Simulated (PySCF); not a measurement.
# CH₃BrGaN: NMR shifts at several levels of theory

Aim: compute the NMR shifts of CH₃BrGaN (`C#[N+][GaH2-][Br]`) at several levels, and see how far they spread and what each costs.

The runs use PySCF 2.14.0, with density-fitted response routines of our own; the level of theory stands in each step. All values are computed, except where a source is named. Atoms count from 0, in the outputs and in this text.

## (1) The molecule as given

7 atoms, charge 0, multiplicity 1; geometry from: GFN2-xTB. The atoms were then displaced at random by about 0.01 Å, so the start is not that level's minimum.

Bonds of the start (Å): C0–N1 1.16, N1–Ga2 2.16, Ga2–Br3 2.27, C0–H4 1.05, Ga2–H5 1.55, Ga2–H6 1.53.

## (2) Geometry optimisation at PBE0-D3(BJ)/def2-SVP

Job settings and geometry (Å):

```
{"job": {"xc": "PBE0", "basis": "def2-SVP", "d3": "d3bj", "grid": 1, "shake": 0.01, "kind": "geom"}, "charge": 0, "multiplicity": 1}
C      1.950060    -0.149440    -0.084060
N      0.830810    -0.343580     0.151950
Ga    -1.316150    -0.094120     0.162000
Br    -1.283280     1.790530    -1.109490
H      2.946970     0.060760    -0.317130
H     -1.452810     0.119970     1.686750
H     -1.641660    -1.413230    -0.539950
```

Command:

```console
OMP_NUM_THREADS=1 python probes_run.py task.json out
```

This one command runs all jobs of the session in turn.

Log:

```text
step   0  E = -4592.39654551  max force = 0.058420
step   1  E = -4592.39989439  max force = 0.007961
step   2  E = -4592.40039994  max force = 0.003548
step   3  E = -4592.40065504  max force = 0.003266
step   4  E = -4592.40066047  max force = 0.001067
step   5  E = -4592.40065973  max force = 0.001019
step   6  E = -4592.40065829  max force = 0.001114
step   7  E = -4592.40065786  max force = 0.001025
step   8  E = -4592.40065764  max force = 0.001028
step   9  E = -4592.40065749  max force = 0.001025
step  10  E = -4592.40065740  max force = 0.001029
step  11  E = -4592.40065736  max force = 0.001029
step  12  E = -4592.40065733  max force = 0.001029
step  13  E = -4592.40065729  max force = 0.001029
step  14  E = -4592.40065725  max force = 0.001030
step  15  E = -4592.40065722  max force = 0.001030
step  16  E = -4592.40065718  max force = 0.001029
step  17  E = -4592.40065714  max force = 0.001029
step  18  E = -4592.40065710  max force = 0.001030
step  19  E = -4592.40065707  max force = 0.001029
step  20  E = -4592.40065703  max force = 0.001029
step  21  E = -4592.40065699  max force = 0.001030
step  22  E = -4592.40065695  max force = 0.001030
step  23  E = -4592.40065691  max force = 0.001029
step  24  E = -4592.40065686  max force = 0.001030
step  25  E = -4592.40065682  max force = 0.001030
step  26  E = -4592.40065678  max force = 0.001029
step  27  E = -4592.40065673  max force = 0.001030
step  28  E = -4592.40065669  max force = 0.001030
step  29  E = -4592.40065665  max force = 0.001029
step  30  E = -4592.40065660  max force = 0.001030
step  31  E = -4592.40065656  max force = 0.001030
step  32  E = -4592.40065651  max force = 0.001029
step  33  E = -4592.40065647  max force = 0.001030
step  34  E = -4592.40065642  max force = 0.001030
step  35  E = -4592.40065637  max force = 0.001029
step  36  E = -4592.40065632  max force = 0.001030
step  37  E = -4592.40065628  max force = 0.001030
step  38  E = -4592.40065623  max force = 0.001029
step  39  E = -4592.40065618  max force = 0.001030
step  40  E = -4592.40065613  max force = 0.001030
step  41  E = -4592.40065608  max force = 0.001029
step  42  E = -4592.40065603  max force = 0.001030
step  43  E = -4592.40065598  max force = 0.001030
step  44  E = -4592.40065593  max force = 0.001029
step  45  E = -4592.40065588  max force = 0.001030
optimisation not converged
```

Wall time 3.7 min (1 thread of Arm Neoverse V1, shared host); peak memory 0.44 GiB.

Step by step: (not every step is listed)

| step | energy from step 0 (eV) | largest force component (eV/Å) |
| --- | --- | --- |
| 0 | 0.0000 | 3.0041 |
| 1 | -0.0911 | 0.4094 |
| 2 | -0.1049 | 0.1824 |
| 3 | -0.1118 | 0.1679 |
| 4 | -0.1120 | 0.0549 |
| 5 | -0.1120 | 0.0524 |
| 6 | -0.1119 | 0.0573 |
| 7 | -0.1119 | 0.0527 |
| 8 | -0.1119 | 0.0529 |
| 11 | -0.1119 | 0.0529 |
| 14 | -0.1119 | 0.0530 |
| 17 | -0.1119 | 0.0529 |
| 20 | -0.1119 | 0.0529 |
| 23 | -0.1119 | 0.0529 |
| 26 | -0.1119 | 0.0529 |
| 29 | -0.1119 | 0.0529 |
| 32 | -0.1119 | 0.0529 |
| 35 | -0.1119 | 0.0529 |
| 38 | -0.1119 | 0.0529 |
| 40 | -0.1119 | 0.0530 |
| 41 | -0.1119 | 0.0529 |
| 42 | -0.1119 | 0.0530 |
| 43 | -0.1119 | 0.0530 |
| 44 | -0.1119 | 0.0529 |
| 45 | -0.1118 | 0.0530 |

Close pairs (by a distance rule), those that changed most:

| bond | before (Å) | after (Å) | change (Å) |
| --- | --- | --- | --- |
| Ga2–Br3 | 2.274 | 2.343 | +0.069 |
| C0–H4 | 1.045 | 1.082 | +0.037 |
| Ga2–H6 | 1.529 | 1.564 | +0.035 |
| N1–Ga2 | 2.161 | 2.184 | +0.022 |
| Ga2–H5 | 1.546 | 1.564 | +0.018 |
| C0–N1 | 1.160 | 1.148 | -0.012 |

The next job starts from the end point, and lists it.

The optimisation stopped before it met its thresholds, so this geometry is not quite a stationary point, and what follows inherits that.

| at the end point | value |
| --- | --- |
| point group (found at 0.08 Å tolerance) | Cs |
| rotational constants (GHz, main isotopes) | 4.020, 1.532, 1.129 |
| dipole moment (D) | 6.83 |

## (3) Shielding tensors: PBE0/pcSseg-2

Job settings and geometry (Å):

```
{"job": {"kind": "nmr", "xc": "PBE0", "basis": "pcSseg-2", "pop": false}, "charge": 0, "multiplicity": 1}
C      2.004482    -0.236393    -0.003624
N      0.859834    -0.231018     0.084140
Ga    -1.315602    -0.045630     0.125485
Br    -1.469576     1.882666    -1.196604
H      3.083449    -0.249143    -0.080828
H     -1.476027     0.220783     1.658426
H     -1.652763    -1.368780    -0.637352
```

Level: GIAO PBE0/pcSseg-2 NMR shielding, non-relativistic, gas phase.

Log:

```text
coarse grid: 32464 points
cycle   1  E = -4593.0424979537  dE = -1.624e+00  |g| = 1.435e+00  |ddm| = 2.080e+00
cycle   2  E = -4592.9172566875  dE =  1.252e-01  |g| = 1.648e+00  |ddm| = 8.087e-01
cycle   3  E = -4593.1120212866  dE = -1.948e-01  |g| = 4.545e-01  |ddm| = 5.985e-01
cycle   4  E = -4593.1365117294  dE = -2.449e-02  |g| = 2.296e-01  |ddm| = 2.496e-01
cycle   5  E = -4593.1462275718  dE = -9.716e-03  |g| = 4.343e-02  |ddm| = 1.030e-01
cycle   6  E = -4593.1464339923  dE = -2.064e-04  |g| = 3.957e-03  |ddm| = 1.307e-02
cycle   7  E = -4593.1464352114  dE = -1.219e-06  |g| = 1.386e-03  |ddm| = 3.331e-03
final grid: 64680 points
cycle   8  E = -4593.1464572067  dE =  3.877e-08  |g| = 1.977e-03  |ddm| = 2.832e-03
cycle   9  E = -4593.1464564933  dE =  7.135e-07  |g| = 3.005e-03  |ddm| = 2.742e-03
cycle  10  E = -4593.1464576556  dE = -1.162e-06  |g| = 7.025e-04  |ddm| = 1.481e-03
cycle  11  E = -4593.1464577533  dE = -9.768e-08  |g| = 7.824e-05  |ddm| = 3.292e-04
cycle  12  E = -4593.1464577544  dE = -1.148e-09  |g| = 2.471e-05  |ddm| = 5.518e-05
cycle  13  E = -4593.1464577545  dE = -4.547e-11  |g| = 2.064e-06  |ddm| = 1.041e-05
converged SCF energy = -4593.1464577545

GIAO shielding tensors (ppm)
atom      isotropic    diamagn.    paramagn.     s11        s22        s33       span
  0 C       68.004     268.141    -200.137    -30.526    -27.106    261.645    292.171
  1 N       -3.490     327.711    -331.201   -186.064   -177.364    352.959    539.023
  2 Ga    1477.640    2636.098   -1158.458   1361.542   1483.839   1587.540    225.997
  3 Br    2737.446    3124.485    -387.039   2419.840   2875.389   2917.110    497.269
  4 H       27.581      28.138      -0.556     22.512     22.696     37.535     15.023
  5 H       26.242      27.051      -0.809     20.122     21.246     37.359     17.237
  6 H       26.243      27.043      -0.800     20.123     21.247     37.358     17.235
```

Wall time 30 s (1 thread of Arm Neoverse V1, shared host); peak memory 0.97 GiB.

The references, computed at this level on geometries of the same kind, shield at (ppm): 1H TMS 31.25, 13C TMS 184.1, 15N NH3 261.7, 71Ga GaH4- 1718, 79Br HBr 2592. Their shielding less the atom's gives the shift. The references are single molecules in the gas phase, so shifts against H2O, NH3, PH3, H3PO4 or CFCl3 are not on the usual liquid scales and can be off by tens of ppm. Shifts against hydride references such as AlH4− lie on their own scale. Atoms listed in one row are averaged.

| atoms | environment | σ (ppm) | δ (ppm) |
| --- | --- | --- | --- |
| C0 | nitrilium-type carbon | 68.0 | 116.1 |
| H5, H6 | hydrogen on a Ga bonded to Br, N | 26.24 | 5.00 |
| H4 | hydrogen on a nitrilium-type carbon | 27.58 | 3.66 |
| N1 | donor nitrogen of a Lewis adduct | -3.5 | 265.2 |
| Ga2 | Ga bonded to Br, N, 2 H | 1478 | 240 |
| Br3 | bromine bonded to Ga | 2737 | -145 |

## (4) Nuclear shieldings: mPW1PW91/pcSseg-2

Settings changed since step 3:

```diff
@@ -1,2 +1,2 @@
-{"job": {"kind": "nmr", "xc": "PBE0", "basis": "pcSseg-2", "pop": false}, "charge": 0, "multiplicity": 1}
+{"job": {"kind": "nmr", "xc": "mPW1PW91", "basis": "pcSseg-2", "pop": false}, "charge": 0, "multiplicity": 1}
 C      2.004482    -0.236393    -0.003624
```

Level: GIAO mPW1PW91/pcSseg-2 NMR shielding, non-relativistic, gas phase.

Log:

```text
coarse grid: 32464 points
cycle   1  E = -4594.0328578359  dE = -1.618e+00  |g| = 1.416e+00  |ddm| = 2.073e+00
cycle   2  E = -4593.9034633068  dE =  1.294e-01  |g| = 1.636e+00  |ddm| = 8.139e-01
cycle   3  E = -4594.0999346780  dE = -1.965e-01  |g| = 4.601e-01  |ddm| = 6.057e-01
cycle   4  E = -4594.1260179039  dE = -2.608e-02  |g| = 2.299e-01  |ddm| = 2.536e-01
cycle   5  E = -4594.1356685537  dE = -9.651e-03  |g| = 4.260e-02  |ddm| = 1.025e-01
cycle   6  E = -4594.1358632768  dE = -1.947e-04  |g| = 3.940e-03  |ddm| = 1.275e-02
cycle   7  E = -4594.1358644384  dE = -1.162e-06  |g| = 1.379e-03  |ddm| = 3.261e-03
final grid: 64680 points
cycle   8  E = -4594.1358705847  dE =  4.950e-08  |g| = 1.958e-03  |ddm| = 2.784e-03
cycle   9  E = -4594.1358697481  dE =  8.365e-07  |g| = 3.070e-03  |ddm| = 2.711e-03
cycle  10  E = -4594.1358710207  dE = -1.273e-06  |g| = 7.361e-04  |ddm| = 1.502e-03
cycle  11  E = -4594.1358711271  dE = -1.064e-07  |g| = 7.400e-05  |ddm| = 3.448e-04
cycle  12  E = -4594.1358711281  dE = -1.031e-09  |g| = 2.423e-05  |ddm| = 5.386e-05
cycle  13  E = -4594.1358711281  dE = -3.274e-11  |g| = 2.128e-06  |ddm| = 9.837e-06
converged SCF energy = -4594.1358711281

GIAO shielding tensors (ppm)
atom      isotropic    diamagn.    paramagn.     s11        s22        s33       span
  0 C       67.593     268.381    -200.789    -31.203    -27.847    261.828    293.032
  1 N       -4.170     327.176    -331.346   -187.032   -178.511    353.033    540.065
  2 Ga    1473.549    2636.592   -1163.043   1357.196   1480.144   1583.308    226.112
  3 Br    2733.969    3124.718    -390.749   2415.617   2877.105   2909.185    493.568
  4 H       27.626      28.083      -0.457     22.565     22.752     37.561     14.996
  5 H       26.300      27.133      -0.834     20.184     21.304     37.412     17.228
  6 H       26.300      27.125      -0.825     20.184     21.306     37.411     17.226
```

It took 30 s on 1 thread of Arm Neoverse V1, shared host; peak memory 0.97 GiB.

Key values: δ C0 115.9, N1 264.7, Ga2 237, Br3 -151, H5 4.99, H4 3.67 ppm (means over like atoms).

## (5) Nuclear shieldings: WP04/pcSseg-2

Settings changed since step 4:

```diff
@@ -1,2 +1,2 @@
-{"job": {"kind": "nmr", "xc": "mPW1PW91", "basis": "pcSseg-2", "pop": false}, "charge": 0, "multiplicity": 1}
+{"job": {"kind": "nmr", "xc": "WP04", "basis": "pcSseg-2", "pop": false}, "charge": 0, "multiplicity": 1}
 C      2.004482    -0.236393    -0.003624
```

Method: GIAO WP04/pcSseg-2 NMR shielding, non-relativistic, gas phase.

Log:

```text
coarse grid: 32464 points
cycle   1  E = -4619.2937651445  dE = -1.552e+00  |g| = 8.096e-01  |ddm| = 2.043e+00
cycle   2  E = -4618.9931076950  dE =  3.007e-01  |g| = 1.331e+00  |ddm| = 1.050e+00
cycle   3  E = -4619.3265349979  dE = -3.334e-01  |g| = 4.877e-01  |ddm| = 7.898e-01
cycle   4  E = -4619.3717817012  dE = -4.525e-02  |g| = 2.100e-01  |ddm| = 3.114e-01
cycle   5  E = -4619.3780834056  dE = -6.302e-03  |g| = 3.418e-02  |ddm| = 1.102e-01
cycle   6  E = -4619.3782328704  dE = -1.495e-04  |g| = 1.394e-02  |ddm| = 2.473e-02
cycle   7  E = -4619.3782549010  dE = -2.203e-05  |g| = 3.266e-03  |ddm| = 7.482e-03
cycle   8  E = -4619.3782556441  dE = -7.430e-07  |g| = 4.570e-04  |ddm| = 1.393e-03
final grid: 64680 points
cycle   9  E = -4619.3782756842  dE = -3.189e-08  |g| = 9.928e-04  |ddm| = 1.938e-03
cycle  10  E = -4619.3782741761  dE =  1.508e-06  |g| = 2.850e-03  |ddm| = 1.655e-03
cycle  11  E = -4619.3782758939  dE = -1.718e-06  |g| = 1.626e-04  |ddm| = 1.195e-03
cycle  12  E = -4619.3782758992  dE = -5.277e-09  |g| = 2.938e-05  |ddm| = 1.304e-04
cycle  13  E = -4619.3782758993  dE = -6.730e-11  |g| = 7.233e-06  |ddm| = 1.199e-05
converged SCF energy = -4619.3782758993

GIAO shielding tensors (ppm)
atom      isotropic    diamagn.    paramagn.     s11        s22        s33       span
  0 C       61.250     266.243    -204.994    -40.364    -37.542    261.655    302.019
  1 N       -7.303     323.202    -330.505   -190.983   -183.686    352.760    543.743
  2 Ga    1481.889    2642.257   -1160.368   1353.471   1494.962   1597.235    243.764
  3 Br    2680.665    3132.353    -451.688   2358.252   2776.986   2906.756    548.505
  4 H       27.928      28.174      -0.246     23.011     23.213     37.560     14.549
  5 H       27.249      28.078      -0.828     21.260     22.302     38.186     16.926
  6 H       27.250      28.069      -0.819     21.261     22.303     38.185     16.924
```

Run time: 30 s. Hardware: 1 thread of Arm Neoverse V1, shared host; peak memory 1 GiB.

Key values: δ C0 110.9, N1 252.0, Ga2 185, Br3 -211, H5 4.36, H4 3.68 ppm (means over like atoms).

## (6) NMR shieldings: B97-2/pcSseg-2

Settings changed since step 5:

```diff
@@ -1,2 +1,2 @@
-{"job": {"kind": "nmr", "xc": "WP04", "basis": "pcSseg-2", "pop": false}, "charge": 0, "multiplicity": 1}
+{"job": {"kind": "nmr", "xc": "B97-2", "basis": "pcSseg-2", "pop": false}, "charge": 0, "multiplicity": 1}
 C      2.004482    -0.236393    -0.003624
```

With the program's defaults for keys left out, this is: GIAO B97-2/pcSseg-2 NMR shielding, non-relativistic, gas phase.

Log:

```text
coarse grid: 32464 points
cycle   1  E = -4594.8684132506  dE = -1.627e+00  |g| = 1.247e+00  |ddm| = 2.072e+00
cycle   2  E = -4594.7395520415  dE =  1.289e-01  |g| = 1.449e+00  |ddm| = 7.924e-01
cycle   3  E = -4594.9092869555  dE = -1.697e-01  |g| = 4.901e-01  |ddm| = 6.105e-01
cycle   4  E = -4594.9427104905  dE = -3.342e-02  |g| = 2.393e-01  |ddm| = 2.717e-01
cycle   5  E = -4594.9528515620  dE = -1.014e-02  |g| = 3.894e-02  |ddm| = 1.040e-01
cycle   6  E = -4594.9530112581  dE = -1.597e-04  |g| = 3.620e-03  |ddm| = 1.174e-02
cycle   7  E = -4594.9530122357  dE = -9.776e-07  |g| = 1.152e-03  |ddm| = 2.386e-03
final grid: 64680 points
cycle   8  E = -4594.9530203842  dE =  8.454e-08  |g| = 1.701e-03  |ddm| = 2.252e-03
cycle   9  E = -4594.9530189938  dE =  1.390e-06  |g| = 3.185e-03  |ddm| = 2.317e-03
cycle  10  E = -4594.9530207378  dE = -1.744e-06  |g| = 7.183e-04  |ddm| = 1.505e-03
cycle  11  E = -4594.9530208300  dE = -9.226e-08  |g| = 4.758e-05  |ddm| = 3.345e-04
cycle  12  E = -4594.9530208304  dE = -4.293e-10  |g| = 1.759e-05  |ddm| = 3.795e-05
converged SCF energy = -4594.9530208304

GIAO shielding tensors (ppm)
atom      isotropic    diamagn.    paramagn.     s11        s22        s33       span
  0 C       70.303     268.932    -198.629    -27.092    -23.828    261.829    288.921
  1 N        2.026     327.922    -325.896   -177.393   -168.925    352.395    529.789
  2 Ga    1483.156    2637.133   -1153.977   1363.871   1491.545   1594.053    230.182
  3 Br    2727.663    3125.915    -398.253   2409.558   2879.189   2894.242    484.684
  4 H       27.674      28.258      -0.584     22.609     22.793     37.620     15.012
  5 H       26.417      27.196      -0.779     20.329     21.441     37.481     17.152
  6 H       26.417      27.188      -0.771     20.329     21.443     37.480     17.151
```

Wall time 30 s (1 thread of Arm Neoverse V1, shared host); peak memory 1 GiB.

In short: δ C0 113.2, N1 257.6, Ga2 230, Br3 -155, H5 4.94, H4 3.68 ppm (means over like atoms).

## (7) NMR shieldings: BHandHLYP/pcSseg-2

Settings changed since step 6:

```diff
@@ -1,2 +1,2 @@
-{"job": {"kind": "nmr", "xc": "B97-2", "basis": "pcSseg-2", "pop": false}, "charge": 0, "multiplicity": 1}
+{"job": {"kind": "nmr", "xc": "BHandHLYP", "basis": "pcSseg-2", "pop": false}, "charge": 0, "multiplicity": 1}
 C      2.004482    -0.236393    -0.003624
```

Level: GIAO BHandHLYP/pcSseg-2 NMR shielding, non-relativistic, gas phase.

Log:

```text
coarse grid: 32464 points
cycle   1  E = -4593.6256254072  dE = -1.656e+00  |g| = 1.196e+00  |ddm| = 2.024e+00
cycle   2  E = -4593.5958850902  dE =  2.974e-02  |g| = 1.160e+00  |ddm| = 6.641e-01
cycle   3  E = -4593.7039596253  dE = -1.081e-01  |g| = 2.675e-01  |ddm| = 4.246e-01
cycle   4  E = -4593.7130271918  dE = -9.068e-03  |g| = 1.042e-01  |ddm| = 1.398e-01
cycle   5  E = -4593.7149273926  dE = -1.900e-03  |g| = 2.555e-02  |ddm| = 5.164e-02
cycle   6  E = -4593.7150097437  dE = -8.235e-05  |g| = 2.854e-03  |ddm| = 9.464e-03
cycle   7  E = -4593.7150112101  dE = -1.466e-06  |g| = 9.810e-04  |ddm| = 3.078e-03
final grid: 64680 points
cycle   8  E = -4593.7150183071  dE = -5.557e-08  |g| = 1.115e-03  |ddm| = 1.537e-03
cycle   9  E = -4593.7150181278  dE =  1.793e-07  |g| = 1.488e-03  |ddm| = 1.143e-03
cycle  10  E = -4593.7150184608  dE = -3.331e-07  |g| = 2.626e-04  |ddm| = 6.756e-04
cycle  11  E = -4593.7150184724  dE = -1.158e-08  |g| = 2.468e-05  |ddm| = 1.199e-04
cycle  12  E = -4593.7150184726  dE = -1.473e-10  |g| = 7.972e-06  |ddm| = 2.199e-05
converged SCF energy = -4593.7150184726

GIAO shielding tensors (ppm)
atom      isotropic    diamagn.    paramagn.     s11        s22        s33       span
  0 C       66.668     268.402    -201.733    -33.285    -30.431    263.721    297.006
  1 N       -4.557     328.670    -333.227   -188.875   -179.928    355.132    544.008
  2 Ga    1532.838    2635.196   -1102.358   1409.492   1532.961   1656.061    246.568
  3 Br    2784.829    3125.062    -340.232   2494.246   2905.725   2954.517    460.271
  4 H       27.655      27.964      -0.309     22.551     22.755     37.658     15.107
  5 H       26.720      27.223      -0.504     20.621     21.708     37.830     17.208
  6 H       26.720      27.216      -0.496     20.623     21.710     37.829     17.206
```

Run time: 30 s. Hardware: 1 thread of Arm Neoverse V1, shared host; peak memory 1 GiB.

Key values: δ C0 117.6, N1 264.3, Ga2 213, Br3 -201, H5 4.73, H4 3.79 ppm (means over like atoms).

## (8) NMR shieldings: CAM-B3LYP/pcSseg-2

Settings changed since step 7:

```diff
@@ -1,2 +1,2 @@
-{"job": {"kind": "nmr", "xc": "BHandHLYP", "basis": "pcSseg-2", "pop": false}, "charge": 0, "multiplicity": 1}
+{"job": {"kind": "nmr", "xc": "CAM-B3LYP", "basis": "pcSseg-2", "pop": false}, "charge": 0, "multiplicity": 1}
 C      2.004482    -0.236393    -0.003624
```

Level: GIAO CAM-B3LYP/pcSseg-2 NMR shielding, non-relativistic, gas phase.

Log:

```text
coarse grid: 32464 points
cycle   1  E = -4593.9101769638  dE = -1.645e+00  |g| = 1.460e+00  |ddm| = 2.037e+00
cycle   2  E = -4593.8345536029  dE =  7.562e-02  |g| = 1.572e+00  |ddm| = 7.805e-01
cycle   3  E = -4594.0131773184  dE = -1.786e-01  |g| = 3.233e-01  |ddm| = 5.169e-01
cycle   4  E = -4594.0242040779  dE = -1.103e-02  |g| = 1.272e-01  |ddm| = 1.583e-01
cycle   5  E = -4594.0268762637  dE = -2.672e-03  |g| = 3.435e-02  |ddm| = 6.235e-02
cycle   6  E = -4594.0270322627  dE = -1.560e-04  |g| = 3.772e-03  |ddm| = 1.287e-02
cycle   7  E = -4594.0270344129  dE = -2.150e-06  |g| = 1.506e-03  |ddm| = 4.041e-03
final grid: 64680 points
cycle   8  E = -4594.0270469468  dE = -1.638e-07  |g| = 1.834e-03  |ddm| = 2.401e-03
cycle   9  E = -4594.0270467294  dE =  2.174e-07  |g| = 2.325e-03  |ddm| = 1.756e-03
cycle  10  E = -4594.0270472587  dE = -5.293e-07  |g| = 3.828e-04  |ddm| = 9.223e-04
cycle  11  E = -4594.0270472843  dE = -2.564e-08  |g| = 5.150e-05  |ddm| = 1.770e-04
cycle  12  E = -4594.0270472849  dE = -5.784e-10  |g| = 1.881e-05  |ddm| = 4.235e-05
converged SCF energy = -4594.0270472849

GIAO shielding tensors (ppm)
atom      isotropic    diamagn.    paramagn.     s11        s22        s33       span
  0 C       65.613     266.845    -201.232    -35.023    -31.590    263.452    298.476
  1 N       -6.470     326.345    -332.815   -191.340   -181.897    353.827    545.167
  2 Ga    1459.150    2635.942   -1176.792   1346.435   1458.342   1572.674    226.240
  3 Br    2740.538    3124.740    -384.203   2418.635   2882.106   2920.872    502.237
  4 H       27.663      28.076      -0.413     22.593     22.790     37.605     15.011
  5 H       26.393      27.089      -0.696     20.289     21.411     37.480     17.191
  6 H       26.394      27.082      -0.688     20.290     21.413     37.479     17.190
```

Wall time 42 s (1 thread of Arm Neoverse V1, shared host); peak memory 1.2 GiB.

In short: δ C0 116.9, N1 268.3, Ga2 247, Br3 -171, H5 4.94, H4 3.67 ppm (means over like atoms).

(Continued in part 2 of 2.)
